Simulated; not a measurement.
# GdO (zincblende): one cell, many starting occupations (series 2), part 3 of 4

DFT+U has many self-consistent solutions. How far apart do the states of GdO (zincblende) lie when only the starting occupations change? Cell and atoms stay fixed. The start comes from a prototype table, not from a measured structure.

DFT r²SCAN+U (U_eff = 1 eV on Gd f), plane waves, PAW, no spin–orbit coupling unless a run says so.

## Step 4: Random orbitals: single harmonics, first filling

The input, input.yaml:

```yaml
crystal:
  lattice:
    - [0.0, 2.7, 2.7]
    - [2.7, 0.0, 2.7]
    - [5.4, 5.4, 0.0]
  atoms:
    - { symbol: Gd, position: [0.0, 0.0, 0.0], spin: 7.0 }
    - { symbol: O, position: [0.25, 0.25, 0.125] }
    - { symbol: Gd, position: [0.0, 0.0, 0.5], spin: -7.0 }
    - { symbol: O, position: [0.25, 0.25, 0.625] }
basis:
  ecutwfc: 500
  ecutrho_ratio: 4
kpoints:
  mp_grid: { grid: [6, 6, 6] }
hamiltonian:
  xc: r2scan
  hubbard:
    sites:
      - { site: 0, l: f, u_eff: 1.0, starting_ns: [{ spin: up, occupation_matrix: s0up }, { spin: down, occupation_matrix: s0down }] }
      - { site: 2, l: f, u_eff: 1.0, starting_ns: [{ spin: up, occupation_matrix: s2up }, { spin: down, occupation_matrix: s2down }] }
    occupation_matrices:
      s0up:
        matrix:
          - [0.97, 0.0, 0.0, 0.0, 0.0, 0.0, 0.0]
          - [0.0, 0.97, 0.0, 0.0, 0.0, 0.0, 0.0]
          - [0.0, 0.0, 0.97, 0.0, 0.0, 0.0, 0.0]
          - [0.0, 0.0, 0.0, 0.97, 0.0, 0.0, 0.0]
          - [0.0, 0.0, 0.0, 0.0, 0.97, 0.0, 0.0]
          - [0.0, 0.0, 0.0, 0.0, 0.0, 0.97, 0.0]
          - [0.0, 0.0, 0.0, 0.0, 0.0, 0.0, 0.97]
      s0down:
        matrix:
          - [0.02, 0.0, 0.0, 0.0, 0.0, 0.0, 0.0]
          - [0.0, 0.02, 0.0, 0.0, 0.0, 0.0, 0.0]
          - [0.0, 0.0, 0.02, 0.0, 0.0, 0.0, 0.0]
          - [0.0, 0.0, 0.0, 0.02, 0.0, 0.0, 0.0]
          - [0.0, 0.0, 0.0, 0.0, 0.02, 0.0, 0.0]
          - [0.0, 0.0, 0.0, 0.0, 0.0, 0.02, 0.0]
          - [0.0, 0.0, 0.0, 0.0, 0.0, 0.0, 0.02]
      s2up:
        matrix:
          - [0.02, 0.0, 0.0, 0.0, 0.0, 0.0, 0.0]
          - [0.0, 0.02, 0.0, 0.0, 0.0, 0.0, 0.0]
          - [0.0, 0.0, 0.02, 0.0, 0.0, 0.0, 0.0]
          - [0.0, 0.0, 0.0, 0.02, 0.0, 0.0, 0.0]
          - [0.0, 0.0, 0.0, 0.0, 0.02, 0.0, 0.0]
          - [0.0, 0.0, 0.0, 0.0, 0.0, 0.02, 0.0]
          - [0.0, 0.0, 0.0, 0.0, 0.0, 0.0, 0.02]
      s2down:
        matrix:
          - [0.97, 0.0, 0.0, 0.0, 0.0, 0.0, 0.0]
          - [0.0, 0.97, 0.0, 0.0, 0.0, 0.0, 0.0]
          - [0.0, 0.0, 0.97, 0.0, 0.0, 0.0, 0.0]
          - [0.0, 0.0, 0.0, 0.97, 0.0, 0.0, 0.0]
          - [0.0, 0.0, 0.0, 0.0, 0.97, 0.0, 0.0]
          - [0.0, 0.0, 0.0, 0.0, 0.0, 0.97, 0.0]
          - [0.0, 0.0, 0.0, 0.0, 0.0, 0.0, 0.97]
    ns_hold: { iters: 5 }
scf:
  occupations: { method: gaussian, width: 0.05 }
  lower_state_search: "off"
  max_iter: 150
output:
  forces: true
  stress: true
  eigenvalues: true
  populations: true
  hubbard: { sites: [{ site: 0, l: f }, { site: 2, l: f }] }
magnetization:
  spin_polarized: true
```

At this filling each channel is wholly full or empty, so no choice of orbitals remains. The typed matrices put 0.97 on the chosen orbitals and 0.02 on the others, and are held for 5 cycles.

Run with:

```bash
> dft run input.yaml --threads 4 --pin off --max-ram 6144MiB --backend cpu --events-out ev --progress --plain --runs-dir out
```

The program printed:

```text
Warning: RAYON_NUM_THREADS=4 ignored (pool sized by the plan → 4); use --threads N
Gd: projections on atomic orbitals take those of the free atom [Kr 4d10] 4f7 5s2 5p6 5d1 6s2, of charge +0.00 (hamiltonian.pseudopotentials.projection_atoms); the dataset's partial waves leave at most 2.5e-4 of an orbital's norm unspanned inside its sphere
O: projections on atomic orbitals take those of the free atom [He] 2s2 2p4, of charge +0.00 (hamiltonian.pseudopotentials.projection_atoms); the dataset's partial waves leave at most 1.9e-8 of an orbital's norm unspanned inside its sphere
Engine: dft, aarch64-unknown-linux-gnu
Pseudopotentials: kind: paw
Pseudopotential: Gd, paw, valence charge 18, recommended cutoff 500 eV (meta_gga), Gd.paw
Pseudopotential: O, paw, valence charge 6, recommended cutoff 500 eV (meta_gga), O.paw
Functional definition: r2SCAN
  parameter k0 = 0.174
  parameter k1 = 0.065
  parameter a1 = 4.9479
  exchange = r2scan_x(k0 = k0, k1 = k1, a1 = a1)
  correlation = r2scan_c
Crystal: 4 atoms, lattice volume = 78.732 Å³
Basis set: ecut = 500 eV, 1973 PW (Γ), exchange–correlation on 120×120×240 points (64 copies of the dense FFT grid, shifted against one another)
Bands: 38, of which v1, the nominal top of the filled ones, is band 24 counted from 1 (23 counted from 0)
Symmetry: 6 space group operations
Space group: R3m (ITA 160), of the structure as read, at distance tolerance 4.3e-5 Å
Magnetic group: BNS 160.68 (UNI 1298), of the structure as read, at distance tolerance 4.3e-5 Å
k-points: 32 of 216 (time reversal used)
Non-local potential: Gd, projectors of the file, l = 0: 3, l = 1: 2, l = 2: 2, l = 3: 3
Non-local potential: O, projectors of the file, l = 0: 2, l = 1: 2, l = 2: 1
PAW form: soft (Blöchl's): semilocal exchange-correlation on the pseudo side does not see the compensation charge
PAW frozen core: Gd, regenerated for the run's functional (the file was generated under x = pbe(κ = 0.804, μ = 0.2195149727645171), c = pbe(β = 0.06672455060314922))
PAW frozen core: O, regenerated for the run's functional (the file was generated under x = pbe(κ = 0.804, μ = 0.2195149727645171), c = pbe(β = 0.06672455060314922))
PAW one-centre angular grid: Gd, 2702 points (default); XC on 224 Gauss nodes
PAW one-centre angular grid: O, 302 points (default); XC on 160 Gauss nodes
Initial density: superposition of atomic densities (chi_scale 0.1, normalization cell, long waves kept (reshape's long-wave potential 0.00 eV rms))
Starting moments: Σ|m| = 14 μB on 2 of 4 sites
Starting magnetic order: antiferromagnet; a translation exchanges its spin sublattices: spin-degenerate at every k-point
Initial wavefunctions: pseudopotential atomic-orbital guess
Functional: x = r2scan, c = r2scan; τ floored in thin density (d = 2e-4 eV/Å³)
SCF iter   1: F=—  HF=-19826.088222 eV  |F-HF|=—  |Δ(HF+E_count)|=         —  Δρ=2.01e-1 (↑2.01e-1 ↓2.01e-1)  dr2=1.41e1  dr2_τ=9.85e-1  dr2_m=2.63e1  M=0.000 μB ∫|m|=12.875 μB  β_m=1.00  ethr=3.10e-3  ⟨swp⟩=5.2  Hψ=4086  notcnv=0  defer=3
preconditioner: auto → Kerker (q_TF=auto, 2.512 Å⁻¹)  [metal: Δε(μ)=0.025 eV  Ē_g=12.451 eV  σ=0.050 eV  W_gap=0.27  n_scr=22 (ndim 8)  ℏωp=27.8 eV  f_vac=0.000  D(μ)=29.94/eV (n_scr^D=730)]
spin=Collinear: Kerker preconditioning applied to the charge; magnetization (m = ρ↑ − ρ↓) channel mixes plain (no charge-response kernel on spin).
SCF iter   2: F=—  HF=-19821.280823 eV  |F-HF|=—  |Δ(HF+E_count)|=    4.81e0  Δρ=9.41e-2 (↑9.41e-2 ↓9.41e-2)  dr2=1.48e0  dr2_τ=1.39e-1  dr2_m=5.68e0  M=0.000 μB ∫|m|=14.531 μB  β_m=1.00  ethr=3.10e-3  ⟨swp⟩=3.9  Hψ=3693  notcnv=0  defer=87  κ⁻¹=1.0e0(r=1)
preconditioner: auto → Resta (q_TF=auto, 2.512 Å⁻¹)  ε∞=5.5  [insulator: Δε(μ)=0.052 eV  Ē_g=13.078 eV  σ=0.050 eV  W_gap=0.54  n_scr=22 (ndim 8)  ℏωp=27.8 eV  f_vac=0.000  D(μ)=2.18/eV (n_scr^D=16)  ε∞_Penn≈5.5]
spin=Collinear: Resta preconditioning applied to the charge; magnetization (m = ρ↑ − ρ↓) channel mixes plain (no charge-response kernel on spin).
SCF iter   3: F=—  HF=-19820.750813 eV  |F-HF|=—  |Δ(HF+E_count)|=   5.30e-1  Δρ=2.00e-2 (↑2.00e-2 ↓2.00e-2)  dr2=4.83e-1  dr2_τ=1.53e-2  dr2_m=6.84e-2  M=0.000 μB ∫|m|=14.950 μB  β_m=1.00  ethr=3.08e-3  ⟨swp⟩=2.0  Hψ=2525  notcnv=0  defer=164  κ⁻¹=9.3e-3(r=2)
SCF iter   4: F=—  HF=-19827.426595 eV  |F-HF|=—  |Δ(HF+E_count)|=    6.68e0  Δρ=1.28e-2 (↑1.28e-2 ↓1.28e-2)  dr2=2.38e-1  dr2_τ=5.91e-3  dr2_m=2.00e-2  M=0.000 μB ∫|m|=15.271 μB  β_m=1.00  ethr=1.01e-3  ⟨swp⟩=2.8  Hψ=2657  notcnv=0  defer=160  κ⁻¹=1.5e-3(r=3)
SCF iter   5: F=—  HF=-19831.411402 eV  |F-HF|=—  |Δ(HF+E_count)|=    3.98e0  Δρ=4.34e-3 (↑4.34e-3 ↓4.34e-3)  dr2=3.72e-2  dr2_τ=3.34e-3  dr2_m=3.47e-3  M=0.000 μB ∫|m|=15.390 μB  β_m=1.00  ethr=4.96e-4  ⟨swp⟩=2.6  Hψ=2202  notcnv=0  defer=160  κ⁻¹=1.5e-4(r=4)
SCF iter   6: F=—  HF=-19833.546521 eV  |F-HF|=—  |Δ(HF+E_count)|=    2.14e0  Δρ=2.68e-3 (↑2.68e-3 ↓2.68e-3)  dr2=1.81e-2  dr2_τ=1.97e-3  dr2_m=2.03e-3  M=0.000 μB ∫|m|=15.441 μB  β_m=0.30  ethr=7.74e-5  ⟨swp⟩=3.1  Hψ=2725  notcnv=0  defer=171
Mixer restart at iter 6: flushing history
spin-set hold released at iteration 6 (site moments contracting): the magnetisation degrees of freedom join the quasi-Newton model from the next iteration; the mixer history was flushed
SCF iter   7: F=-19835.827805 eV  HF=-19834.673756 eV  |F-HF|=1.15e0  |Δ(HF+E_count)|=         —  Δρ=2.66e-3 (↑2.66e-3 ↓2.66e-3)  dr2=9.30e-3  dr2_τ=1.36e-3  dr2_m=3.33e-3  M=0.000 μB ∫|m|=15.443 μB  β_m=0.30  ethr=3.78e-5  ⟨swp⟩=2.4  Hψ=2269  notcnv=0  defer=171
SCF iter   8: F=-19835.868365 eV  HF=-19835.265066 eV  |F-HF|=6.03e-1  |Δ(HF+E_count)|=   5.91e-1  Δρ=2.72e-3 (↑2.72e-3 ↓2.72e-3)  dr2=6.12e-3  dr2_τ=9.03e-4  dr2_m=4.13e-3  M=0.000 μB ∫|m|=15.447 μB  β_m=0.30  ethr=1.94e-5  ⟨swp⟩=2.4  Hψ=2243  notcnv=0  defer=171  κ⁻¹=1.0e0(r=1)
SCF iter   9: F=-19835.912441 eV  HF=-19835.896981 eV  |F-HF|=1.55e-2  |Δ(HF+E_count)|=   6.32e-1  Δρ=2.47e-3 (↑2.47e-3 ↓2.47e-3)  dr2=1.46e-3  dr2_τ=2.12e-4  dr2_m=4.15e-3  M=0.000 μB ∫|m|=15.456 μB  β_m=0.30  ethr=1.27e-5  ⟨swp⟩=3.5  Hψ=3117  notcnv=0  defer=171  κ⁻¹=2.1e-2(r=2)
SCF iter  10: F=-19835.913740 eV  HF=-19835.899094 eV  |F-HF|=1.46e-2  |Δ(HF+E_count)|=   2.11e-3  Δρ=4.88e-4 (↑4.88e-4 ↓4.88e-4)  dr2=6.24e-5  dr2_τ=4.13e-5  dr2_m=1.54e-4  M=0.000 μB ∫|m|=15.463 μB  β_m=0.30  ethr=3.04e-6  ⟨swp⟩=2.0  Hψ=2622  notcnv=0  defer=180  κ⁻¹=5.3e-3(r=3)
SCF iter  11: F=-19835.914561 eV  HF=-19835.912710 eV  |F-HF|=1.85e-3  |Δ(HF+E_count)|=   1.36e-2  Δρ=1.33e-4 (↑1.33e-4 ↓1.33e-4)  dr2=2.74e-5  dr2_τ=1.88e-6  dr2_m=7.77e-6  M=0.000 μB ∫|m|=15.463 μB  β_m=0.30  ethr=1.30e-7  ⟨swp⟩=3.0  Hψ=2597  notcnv=0  defer=180  κ⁻¹=2.9e-3(r=4)
SCF iter  12: F=-19835.914645 eV  HF=-19835.914047 eV  |F-HF|=5.98e-4  |Δ(HF+E_count)|=   1.34e-3  Δρ=1.08e-4 (↑1.08e-4 ↓1.08e-4)  dr2=1.93e-5  dr2_τ=9.21e-7  dr2_m=5.40e-6  M=0.000 μB ∫|m|=15.463 μB  β_m=0.30  ethr=5.71e-8  ⟨swp⟩=2.0  Hψ=1813  notcnv=0  defer=180  κ⁻¹=4.9e-4(r=5)
SCF iter  13: F=-19835.914685 eV  HF=-19835.914665 eV  |F-HF|=2.02e-5  |Δ(HF+E_count)|=   6.18e-4  Δρ=4.30e-5 (↑4.30e-5 ↓4.30e-5)  dr2=5.99e-6  dr2_τ=9.90e-8  dr2_m=3.22e-7  M=0.000 μB ∫|m|=15.463 μB  β_m=0.30  ethr=4.01e-8  ⟨swp⟩=2.0  Hψ=1835  notcnv=0  defer=180  κ⁻¹=7.8e-5(r=6)
SCF iter  14: F=-19835.914687 eV  HF=-19835.914687 eV  |F-HF|=6.81e-8  |Δ(HF+E_count)|=   2.28e-5  Δρ=1.50e-5 (↑1.50e-5 ↓1.50e-5)  dr2=3.96e-7  dr2_τ=1.43e-8  dr2_m=6.15e-8  M=0.000 μB ∫|m|=15.463 μB  β_m=0.30  ethr=1.25e-8  ⟨swp⟩=2.0  Hψ=1810  notcnv=0  defer=180  κ⁻¹=8.4e-6(r=7)
SCF iter  15: F=-19835.914687 eV  HF=-19835.914687 eV  |F-HF|=9.27e-7  |Δ(HF+E_count)|=   8.95e-7  Δρ=1.08e-5 (↑1.08e-5 ↓1.08e-5)  dr2=1.59e-7  dr2_τ=5.59e-9  dr2_m=3.80e-8  M=0.000 μB ∫|m|=15.463 μB  β_m=0.30  ethr=8.25e-10  ⟨swp⟩=2.0  Hψ=1804  notcnv=0  defer=180  κ⁻¹=4.7e-6(r=8)
SCF iter  16: F=-19835.914688 eV  HF=-19835.914688 eV  |F-HF|=2.31e-8  |Δ(HF+E_count)|=   1.04e-6  Δρ=3.36e-6 (↑3.36e-6 ↓3.36e-6)  dr2=1.94e-8  dr2_τ=2.95e-10  dr2_m=1.41e-9  M=0.000 μB ∫|m|=15.463 μB  ethr=2.08e-10  ⟨swp⟩=13.6  Hψ=6468  notcnv=0
SCF 1 converged in 16 iterations: F = -19835.914688 eV  dr2 = 1.94e-8
this state was not tested for a lower state beside it, because the mixer in use, unlike msr1, does not test its closes by its own steps (another_mixer; see scf.mixing.algorithm and scf.lower_state_search)
SCF converged after 16 iterations
Magnetization: 0.0000 μB (24.0000 up, 24.0000 down)
Absolute magnetization: 15.4651 μB (∫|ρ↑−ρ↓|, with the PAW one-centre terms)
Spin contamination: 7.8425 ħ² per cell (⟨S²⟩ above its minimum at these occupations)
Per-site moments (μB) at R_I (Å): [(6.947224027265582, 0.9645357934649187), (-0.004203931621350984, 0.9645357934649187), (-6.947224027265583, 0.9645357934649185), (0.0042039316213502344, 0.9645357934649185)]
Free energy (F): -19835.914688 eV
Harris-Foulkes:  -19835.914688 eV  (|F-HF|=2.31e-8)
Internal energy: -19835.914688 eV  (E = F + TS)
E sigma→0 (E₀):  -19835.914688 eV
Fermi energy:    12.502963 eV
--- Per-component energies (eV) ---
  E_band       = -98.074670
  E_kinetic    = 1158.589923
  E_local      = -4966.277718  (includes V_loc(G=0)·N_el)
  E_nonlocal   = 664.572780
  E_hartree    = 2025.930855
  E_xc         = -600.419742
  E_vxc        = -780.660282  (∫ρ·V_xc dr)
  E_hubbard    = 0.070330  (on-site DFT+U / exact-exchange correction)
  E_vhub       = -6.916116  (the Hubbard potential's part of the band-sum identity)
  E_paw        = -13255.734994  (= ΣΔE_a)
  E_vpaw       = -263.594740  (= ΣTr[D̂ρ^β])
  E_aug_tail   = 0.002086  (compensation charges beyond the density's cutoff)
  E_vtau       = 44.340683  (kinetic-family band-sum trace: ∫τ·v_τ [+ j·A + Jᵃ·Aᵃ] dr)
  E_ewald      = -4863.262976
  E_core_change = 0.614769  (= ΣΔE_core)
  E_smearing   = -0.000000  (= −TS)
  E_closure    = 0.000000  (closes the sum)
  Σ components = -19835.914688   (vs F -19835.914688, Δ=0.00e0)
--- Specified on-site occupations, and those of the state reported ---
  electrons in the specified blocks: 13.8600 specified, 14.1135 found
  site 2 (l=f) ↓: largest change of an orbital's occupation 0.0295; electrons 6.7900 specified, 6.9925 found; spectral distance 0.0766
  site 0 (l=f) ↑: largest change of an orbital's occupation 0.0295; electrons 6.7900 specified, 6.9925 found; spectral distance 0.0766
  site 2 (l=f) ↑: largest change of an orbital's occupation 0.0161; electrons 0.1400 specified, 0.0642 found; spectral distance 0.0399
  site 0 (l=f) ↓: largest change of an orbital's occupation 0.0161; electrons 0.1400 specified, 0.0642 found; spectral distance 0.0399
--- Forces (eV/Å), atoms counted from 1 ---
  atom   1  Gd    -0.07375576    -0.07375576     0.07375576
  atom   2  O      0.07375780     0.07375780    -0.07375780
  atom   3  Gd    -0.07375576    -0.07375576     0.07375576
  atom   4  O      0.07375780     0.07375780    -0.07375780
  max |Σ_I F_I| component: 4.09e-6 eV/Å
--- Stress (GPa, compression-positive) ---
       -2.433784       0.346670      -0.346670
        0.346670      -2.433784      -0.346670
       -0.346670      -0.346670      -2.433784
  P = ⅓ Tr σ = -2.4338 GPa (-24.338 kbar)
--- Band table (eV; the first three rows and the last of 64) ---
  k-point 0 ↑: bands = ["-35.0454", "-31.3349", "-12.1933", "-11.6681", "-11.6681", "-9.7688", "-8.9773", "-8.9773", "-8.2038", "-7.0445", "5.8300", "5.8300", "5.8854", "6.0285", "6.0787", "6.0787", "6.1519", "6.7284", "6.7284", "6.7293", "6.9279", "7.0807", "7.0807", "10.6307", "13.1864", "14.0111", "14.1862", "14.1862", "14.2504", "14.2504", "14.3746", "14.7321", "15.1836", "15.1836", "16.1679", "16.1679", "16.1843", "17.1934"]
  k-point 1 ↑: bands = ["-35.0454", "-31.3350", "-12.1734", "-11.6680", "-11.6680", "-9.8554", "-8.9776", "-8.9776", "-8.0971", "-7.0779", "5.8325", "5.8325", "5.8822", "6.0300", "6.0746", "6.0746", "6.1519", "6.6322", "6.7566", "6.7566", "6.9023", "7.0633", "7.0633", "10.8697", "13.1539", "14.0171", "14.1736", "14.1736", "14.2603", "14.2603", "14.3746", "14.7723", "15.1249", "15.1249", "15.9456", "15.9456", "16.2269", "17.4356"]
  k-point 2 ↑: bands = ["-35.0454", "-31.3351", "-12.1315", "-11.6678", "-11.6678", "-10.0115", "-8.9782", "-8.9782", "-7.8828", "-7.1650", "5.8377", "5.8377", "5.8826", "6.0278", "6.0666", "6.0666", "6.1519", "6.4718", "6.8292", "6.8292", "6.8298", "7.0121", "7.0121", "11.4379", "12.9965", "14.0174", "14.1445", "14.1445", "14.2858", "14.2858", "14.3746", "14.8168", "15.0150", "15.0150", "15.6394", "15.6394", "16.3633", "17.4058"]
  k-point 31 ↓: bands = ["-35.0164", "-31.2942", "-12.4152", "-11.9938", "-11.9281", "-10.3234", "-9.5191", "-9.2895", "-7.0268", "-6.5222", "5.7227", "5.9355", "6.0456", "6.0567", "6.0815", "6.1001", "6.1251", "6.7496", "6.8845", "7.1735", "7.2695", "7.4868", "7.6739", "11.4255", "13.4376", "13.6776", "13.9278", "14.1463", "14.1946", "14.2746", "14.3296", "14.3626", "14.5936", "14.6787", "15.7990", "16.0511", "17.3424", "18.1521"]
Occupation matrices written to <dir>
--- Löwdin populations: 4 sites ---
  site symbol       q [e]    m [muB]
     0     Gd     17.2207     7.4098
     1      O      6.6714     0.0249
     2     Gd     17.2207    -7.4098
     3      O      6.6714    -0.0249
  spilling = 0.004499 (of n_electrons = 48.000000)
--- Occupation matrices: 2 shells (run DFT+U table (all-electron-ortho-atomic); ε = 1.10e-3) ---
  Gd0 f_4F: site group Td (-43m); on the run's cell C3v (3m)
  Gd0 f_4F up     Tr n = 6.9925  λ = 0.997 0.999 0.999 0.999 0.999 0.999 0.999  [xyz 1.00 (A1 1.00) A1(1.00)/A1(1.00) | 6× z(x2-y2) 0.17 (T1 0.50) T1(0.50)/E(0.67)]
  Gd0 f_4F dn     Tr n = 0.0642  λ = 0.004 0.004 0.005 0.006 0.006 0.006 0.035  [6× z(x2-y2) 0.17 (T1 0.50) T1(0.50)/E(0.67) | xyz 0.85 (A1 0.85) A1(0.85)/A1(1.00)]
  specified occupation → Gd0 f_4F up: matrix, ‖Δ‖_F = 0.0766, Tr Δ = -0.2025, displaced = 0.1013, d_λ = 0.0766; orbital distance = 0.0000
  specified occupation → Gd0 f_4F dn: matrix, ‖Δ‖_F = 0.0399, Tr Δ = +0.0758, displaced = 0.0527, d_λ = 0.0399; orbital distance = 0.0000
  Gd2 f_4F: site group Td (-43m); on the run's cell C3v (3m)
  Gd2 f_4F up     Tr n = 0.0642  λ = 0.004 0.004 0.005 0.006 0.006 0.006 0.035  [6× z(x2-y2) 0.17 (T1 0.50) T1(0.50)/E(0.67) | xyz 0.85 (A1 0.85) A1(0.85)/A1(1.00)]
  Gd2 f_4F dn     Tr n = 6.9925  λ = 0.997 0.999 0.999 0.999 0.999 0.999 0.999  [xyz 1.00 (A1 1.00) A1(1.00)/A1(1.00) | 6× z(x2-y2) 0.17 (T1 0.50) T1(0.50)/E(0.67)]
  specified occupation → Gd2 f_4F up: matrix, ‖Δ‖_F = 0.0399, Tr Δ = +0.0758, displaced = 0.0527, d_λ = 0.0399; orbital distance = 0.0000
  specified occupation → Gd2 f_4F dn: matrix, ‖Δ‖_F = 0.0766, Tr Δ = -0.2025, displaced = 0.1013, d_λ = 0.0766; orbital distance = 0.0000
  Tr n, λ and their labels are of the run-group-symmetrised matrices; stabiliser: 12 of 24 elements of G0×{1,Θ} (closed), max defect 5.8e-15 at τ = 2.3e-4
```

It took 14 s on 4 threads of Arm Neoverse V1, shared host; peak memory 0.76 GiB.

Result: a gap on the mesh of 0.59 eV, pressure -2.4 GPa, moments in spheres Gd 6.95, -6.95 μB, largest force component 0.07 eV/Å, 6 symmetry operations imposed.

The shells' filling, with natural orbitals sorted by occupation:

| shell | channel | electrons | over 0.8 | 0.2 to 0.8 | under 0.2 |
| --- | --- | --- | --- | --- | --- |
| Gd 4f (atom 1) | up | 6.99 | 7 | 0 | 0 |
| Gd 4f (atom 1) | down | 0.06 | 0 | 0 | 7 |
| Gd 4f (atom 3) | up | 0.06 | 0 | 0 | 7 |
| Gd 4f (atom 3) | down | 6.99 | 7 | 0 | 0 |

[end of part 3 of 4]
